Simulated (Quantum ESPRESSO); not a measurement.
Runs of Quantum ESPRESSO 7.5 on IrS. The structure is trigonal, space group R-3m (No. 166). The conventional cell has a = 4.436 Å, b = 4.436 Å, c = 6.813 Å, α = 90.00°, β = 90.00°, γ = 120.00°. Ir (site symmetry -3m) has 6 S at 2.80 Å as nearest neighbours. Around S (site symmetry -3m) lie 6 Ir at 2.80 Å. The cell was built by a generator and needn't be a form met in nature.

```csv
task,level,potentials or basis,cell,k mesh,cutoff (eV),smearing,dos occupations,diago david ndim,diagonalization,most ionic steps,forc conv thr,other keys,gap on the mesh (eV),pressure (GPa)
single point,PBE,SSSP 1.3 efficiency PBE,as given,8 × 8 × 8,748,fermi-dirac 0.05 eV,-,-,-,-,-,-,none,-27.5
projected density of states,PBEsol+D3(BJ),SSSP 1.3 efficiency PBE,as given,8 × 8 × 8,748,methfessel-paxton 0.2 eV,tetrahedra_opt,3,cg,-,-,diago_david_ndim = 3; diagonalization = cg,none,-35.4
relaxation of cell and atoms,SOGGA,PseudoDojo 0.5 SR PBE stringent,relaxed to 0.3 kbar,7 × 7 × 7,1225,fermi-dirac 0.05 eV,-,-,-,40,0.0004 Ry/bohr,-,none,0.0
band structure,LDA+D2,PseudoDojo 0.4.1 SR LDA standard,as given,8 × 8 × 8,762,fermi-dirac 0.05 eV,-,-,-,-,-,-,none,-36.1
single point,BLYP,GBRV 1.5 PBEsol,as given,8 × 8 × 8,612,fermi-dirac 0.1 eV,-,-,-,-,-,-,none,(a)
```

Alike in all rows: no spin polarisation.

Q: Estimate the missing entries.

A: (a) -18.9.

Caveats: the potentials were made for another functional, which shifts forces and pressure (some runs); so large a pressure means that the cell lies far from this level's equilibrium, or that cutoff or potentials fall short (some runs); the pressure on the cell as given is tens of GPa (some runs); pairwise dispersion overbinds metals, which lowers pressure and volume (some runs); SOGGA exchange is joined with the correlation of PBE here (some runs); D2 keeps the scale fitted for PBE (some runs).

A k mesh can miss the band edges, and the runs leave out spin-orbit coupling on Ir.

A gap of «none» marks a metal or a gap under the smearing width.

The runs don't all hold the same shells in valence.

Cost: 5 timed runs behind this (inputs of 2 atoms) needed 20 s to 5.5 min of wall time each (median 24 s), on one thread of Intel Xeon 6975P-C (Granite Rapids). Among them: BLYP single point, 20 s; PBE single point, 23 s; LDA+D2 band structure, 24 s; SOGGA cell relaxation, 5.5 min. Launch command of the longest: `OMP_NUM_THREADS=1 pw.x -in pw.in > pw.out`. This isn't a like-for-like benchmark. The hosts were shared with other jobs.
